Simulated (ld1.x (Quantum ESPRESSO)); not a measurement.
# Pseudopotential generation for Pa: TM, LDA (PZ)

Aim: build the potential from the settings below, then test how well it stands in for the atom: other configurations, scattering, ghost states and the plane-wave cutoff that it needs.

Method: ld1.x (Quantum ESPRESSO) 7.5, LDA (PZ), scalar-relativistic.

## Step 1: The design

The settings as typed:

```
element                 : protactinium (Pa, Z = 91)
type                    : norm-conserving Troullier–Martins (Kleinman–Bylander form)
frozen core             : [Xe] 4f14
valence charge          : 23
reference configuration : 5d10 5f2 6s2 6p6 6d0 7s0 7p0 (charge +3)
partial waves           : 6s (bound): rc 2.75 bohr; 6p (bound): rc 3.15 bohr; 5f (bound): rc 0.82 bohr; 5d (bound): rc 1.45 bohr
local potential         : the d channel
core correction         : not asked for
```

An earlier all-electron run gives the scale for the radii.

All-electron outer shells of the reference configuration (LDA (PZ), scalar-relativistic, ld1.x):

```json
{"shell": "5s", "level (eV)": "-317.14", "outermost node (bohr)": "0.38", "outermost maximum (bohr)": "0.65"}
{"shell": "5p", "level (eV)": "-219.27", "outermost node (bohr)": "0.41", "outermost maximum (bohr)": "0.71"}
{"shell": "5d", "level (eV)": "-115.53", "outermost node (bohr)": "0.43", "outermost maximum (bohr)": "0.82"}
{"shell": "6s", "level (eV)": "-68.21", "outermost node (bohr)": "0.80", "outermost maximum (bohr)": "1.39"}
{"shell": "6p", "level (eV)": "-44.48", "outermost node (bohr)": "0.91", "outermost maximum (bohr)": "1.65"}
{"shell": "5f", "level (eV)": "-24.51", "outermost node (bohr)": "0.45", "outermost maximum (bohr)": "1.11"}
{"shell": "6d", "level (eV)": "-22.10", "outermost node (bohr)": "1.10", "outermost maximum (bohr)": "2.26"}
{"shell": "7s", "level (eV)": "-21.53", "outermost node (bohr)": "1.75", "outermost maximum (bohr)": "3.09"}
{"shell": "7p", "level (eV)": "-15.61", "outermost node (bohr)": "2.13", "outermost maximum (bohr)": "3.82"}
```

## Step 2: The generation run

Contents of Pa.in:

```
 &input
   title='Pa', zed=91., rel=1, dft='PZ', iswitch=3,
   config='[Rn] 5f2 6d0 7s0 7p0',
   nld=4, rlderiv=3.40, eminld=-10.0, emaxld=5.0, deld=0.04
 /
 &inputp
   pseudotype=2, tm=.true., lloc=2,
   nlcc=.false.,
   file_pseudopw='Pa.UPF', file_wfcaegen='ae.wfc', file_wfcncgen='nc.wfc', file_beta='beta', file_chi='chi'
 /
4
6S  1  0   2.00   0.00  2.75  2.75  0.0
6P  2  1   6.00   0.00  3.15  3.15  0.0
5F  4  3   2.00   0.00  0.82  0.82  0.0
5D  3  2  10.00   0.00  1.45  1.45  0.0
 &test
   configts(1)='5d10 5f2 6s2 6p6 6d0 7s0 7p0'
 /
```

On the command line:

```sh
$ ld1.x < Pa.in > Pa.out
```

What the program wrote to Pa.out (without the banner and most projector matrices):

```text
     Program LD1 v.7.5
     --------------------------- All-electron run ----------------------------

     Pa
     scalar relativistic calculation

     atomic number is 91.00
     dft =PZ   lsd =0 sic =0 latt =0  beta=0.20 tr2=1.0E-14
     Exchange-correlation= PZ
                           (   1   1   0   0   0   0   0)
     mesh =1291 r(mesh) = 100.90107 a.u. xmin = -7.00 dx = 0.01250
     1 Ry =  13.60569312 eV, c = 137.03599908

     n l     nl                  e(Ry)          e(Ha)          e(eV)
     1 0     1S 1( 2.00)     -8304.8290     -4152.4145   -112992.9552
     2 0     2S 1( 2.00)     -1547.7178      -773.8589    -21057.7731
     2 1     2P 1( 6.00)     -1290.5794      -645.2897    -17559.2270
     3 0     3S 1( 2.00)      -390.4560      -195.2280     -5312.4240
     3 1     3P 1( 6.00)      -318.9197      -159.4598     -4339.1230
     4 0     4S 1( 2.00)       -99.9080       -49.9540     -1359.3175
     4 1     4P 1( 6.00)       -76.5379       -38.2689     -1041.3512
     3 2     3D 1(10.00)      -255.9164      -127.9582     -3481.9205
     5 0     5S 1( 2.00)       -23.3094       -11.6547      -317.1404
     5 1     5P 1( 6.00)       -16.1159        -8.0580      -219.2681
     4 2     4D 1(10.00)       -52.7149       -26.3575      -717.2229
     6 0     6S 1( 2.00)        -5.0133        -2.5067       -68.2100
     5 2     5D 1(10.00)        -8.4913        -4.2457      -115.5307
     4 3     4F 1(14.00)       -27.3137       -13.6569      -371.6222
     6 1     6P 1( 6.00)        -3.2689        -1.6344       -44.4756
     5 3     5F 1( 2.00)        -1.8014        -0.9007       -24.5097
     6 2     6D 1( 0.00)        -1.6243        -0.8122       -22.0997
     7 0     7S 1( 0.00)        -1.5823        -0.7912       -21.5288
     7 1     7P 1( 0.00)        -1.1472        -0.5736       -15.6079

     final scf error:  8.0E-15 reached in  28 iterations

     Etot =  -54381.815892 Ry,  -27190.907946 Ha, -739902.298500 eV

     Ekin =   63731.605226 Ry,   31865.802613 Ha,  867112.662935 eV
     Encl = -137360.256351 Ry,  -68680.128175 Ha,-1868881.495204 eV
     Eh   =   20143.917301 Ry,   10071.958651 Ha,  274071.957094 eV
     Exc  =    -897.082068 Ry,    -448.541034 Ha,  -12205.423324 eV

     normalization and overlap integrals

     s(1S/1S) =  1.000000  <r> =   0.0139  <r2> =    0.0003  r(max) =   0.0082
     s(2S/2S) =  1.000000  <r> =   0.0582  <r2> =    0.0040  r(max) =   0.0492
     s(2P/2P) =  1.000000  <r> =   0.0541  <r2> =    0.0036  r(max) =   0.0419
     s(3S/3S) =  1.000000  <r> =   0.1503  <r2> =    0.0259  r(max) =   0.1390
     s(3P/3P) =  1.000000  <r> =   0.1543  <r2> =    0.0276  r(max) =   0.1407
     s(4S/4S) =  1.000000  <r> =   0.3260  <r2> =    0.1199  r(max) =   0.3093
     s(4P/4P) =  1.000000  <r> =   0.3509  <r2> =    0.1398  r(max) =   0.3293
     s(3D/3D) =  1.000000  <r> =   0.1403  <r2> =    0.0230  r(max) =   0.1152
     s(5S/5S) =  1.000000  <r> =   0.6814  <r2> =    0.5189  r(max) =   0.6467
     s(5P/5P) =  1.000000  <r> =   0.7679  <r2> =    0.6617  r(max) =   0.7147
     s(4D/4D) =  1.000000  <r> =   0.3644  <r2> =    0.1528  r(max) =   0.3334
     s(6S/6S) =  1.000000  <r> =   1.4999  <r2> =    2.5090  r(max) =   1.3863
     s(5D/5D) =  1.000000  <r> =   0.9069  <r2> =    0.9344  r(max) =   0.8201
     s(4F/4F) =  1.000000  <r> =   0.3623  <r2> =    0.1539  r(max) =   0.2906
     s(6P/6P) =  1.000000  <r> =   1.8235  <r2> =    3.7213  r(max) =   1.6514
     s(5F/5F) =  1.000000  <r> =   1.4853  <r2> =    2.6751  r(max) =   1.1070
     s(6D/6D) =  1.000000  <r> =   2.5843  <r2> =    7.5267  r(max) =   2.2572
     s(7S/7S) =  1.000000  <r> =   3.2963  <r2> =   12.0475  r(max) =   3.0853
     s(7P/7P) =  1.000000  <r> =   4.0419  <r2> =   18.1685  r(max) =   3.8158

     ------------------------ End of All-electron run ------------------------

     --------------------- Generating NC pseudopotential ---------------------

      Generating local pot.: lloc=2, matching radius rcloc =   1.4500

      Wfc   6S  rcut= 2.757  Using Troullier-Martins method

      Wfc   6P  rcut= 3.124  Using Troullier-Martins method

      Wfc   5F  rcut= 0.810  Using Troullier-Martins method

     ------------------- End of pseudopotential generation -------------------

     [... the all-electron block is printed once more ...]


     Computing logarithmic derivative in   3.38858

       Warning: n=2, l=0 expected 1 nodes, found 2
       Setting wfc to zero for this iteration
       (This warning will only be printed once per wavefunction)

       Warning: n=3, l=1 expected 1 nodes, found 2
       Setting wfc to zero for this iteration
       (This warning will only be printed once per wavefunction)

     Computing logarithmic derivative in   3.38858
     Computing the partial wave expansion
     R is outside the sphere for l=    0 j= 0.00
     R is outside the sphere for l=    1 j= 0.00
       no projector for channel:   2
     R is outside the sphere for l=    3 j= 0.00

     ---------------------- Testing the pseudopotential ----------------------

     Pa
     scalar relativistic calculation

     atomic number is 91.00   valence charge is 23.00
     dft =PZ   lsd =0 sic =0 latt =0  beta=0.20 tr2=1.0E-14
     mesh =1291 r(mesh) = 100.90107 xmin = -7.00 dx = 0.01250

     n l     nl             e AE (Ry)        e PS (Ry)    De AE-PS (Ry)
     3 2     5D   1(10.00)       -8.49135       -8.49136        0.00001
     4 3     5F   1( 2.00)       -1.80143       -1.80040       -0.00103
     1 0     6S   1( 2.00)       -5.01334       -5.01334       -0.00000
     2 1     6P   1( 6.00)       -3.26889       -3.26889       -0.00000
     4 2     6D   1( 0.00)       -1.62430       -1.63962        0.01532  !
     2 0     7S   1( 0.00)       -1.58234       -1.58234        0.00000
     3 1     7P   1( 0.00)       -1.14716       -1.14716        0.00000

     eps = 3.4E-15  iter = 20

     Etot =  -54381.815892 Ry,  -27190.907946 Ha, -739902.298500 eV
     Etotps =  -393.790364 Ry,    -196.895182 Ha,   -5357.790847 eV

     Ekin =     170.614443 Ry,      85.307221 Ha,    2321.327753 eV
     Encl =    -848.131833 Ry,    -424.065916 Ha,  -11539.421441 eV
     Ehrt =     284.812284 Ry,     142.406142 Ha,    3875.068531 eV
     Ecxc =     -29.234290 Ry,     -14.617145 Ha,    -397.752781 eV
     Epseu=      28.149032 Ry,      14.074516 Ha,     382.987092 eV

     ---------------------- End of pseudopotential test ----------------------
```

Wall time 8.1 s (1 thread, shared host). (Generation and the later configuration tests together.)

Partial waves on a coarse radial grid (AE all-electron, PS pseudo):

```tsv
r (bohr)	5d AE	5d PS	5f AE	5f PS
0.158	0.0042	0.0388	-0.3122	0.0315
0.315	-0.6241	0.2600	-0.3377	0.2148
0.473	0.2356	0.6591	0.0678	0.3590
0.630	0.9708	1.0352	0.4593	0.4993
0.788	1.2201	1.2042	0.7109	0.7109
0.945	1.1503	1.1421	0.8315	0.8315
1.102	0.9523	0.9513	0.8646	0.8646
1.260	0.7326	0.7326	0.8453	0.8453
1.418	0.5393	0.5393	0.7974	0.7974
1.575	0.3867	0.3867	0.7361	0.7361
1.732	0.2719	0.2719	0.6698	0.6698
1.890	0.1881	0.1881	0.6030	0.6030
2.047	0.1291	0.1291	0.5393	0.5393
2.205	0.0877	0.0877	0.4791	0.4791
2.362	0.0593	0.0593	0.4240	0.4240
2.520	0.0398	0.0398	0.3734	0.3734
2.678	0.0266	0.0266	0.3276	0.3276
2.835	0.0178	0.0178	0.2867	0.2867
2.992	0.0118	0.0118	0.2502	0.2502
3.150	0.0078	0.0078	0.2176	0.2176
3.308	0.0052	0.0052	0.1887	0.1887
3.465	0.0034	0.0034	0.1634	0.1634
3.622	0.0022	0.0022	0.1411	0.1411
3.780	0.0015	0.0015	0.1216	0.1216
3.938	0.0010	0.0010	0.1045	0.1045
4.095	0.0006	0.0006	0.0898	0.0898
```

(Part 1 of 2 ends here.)
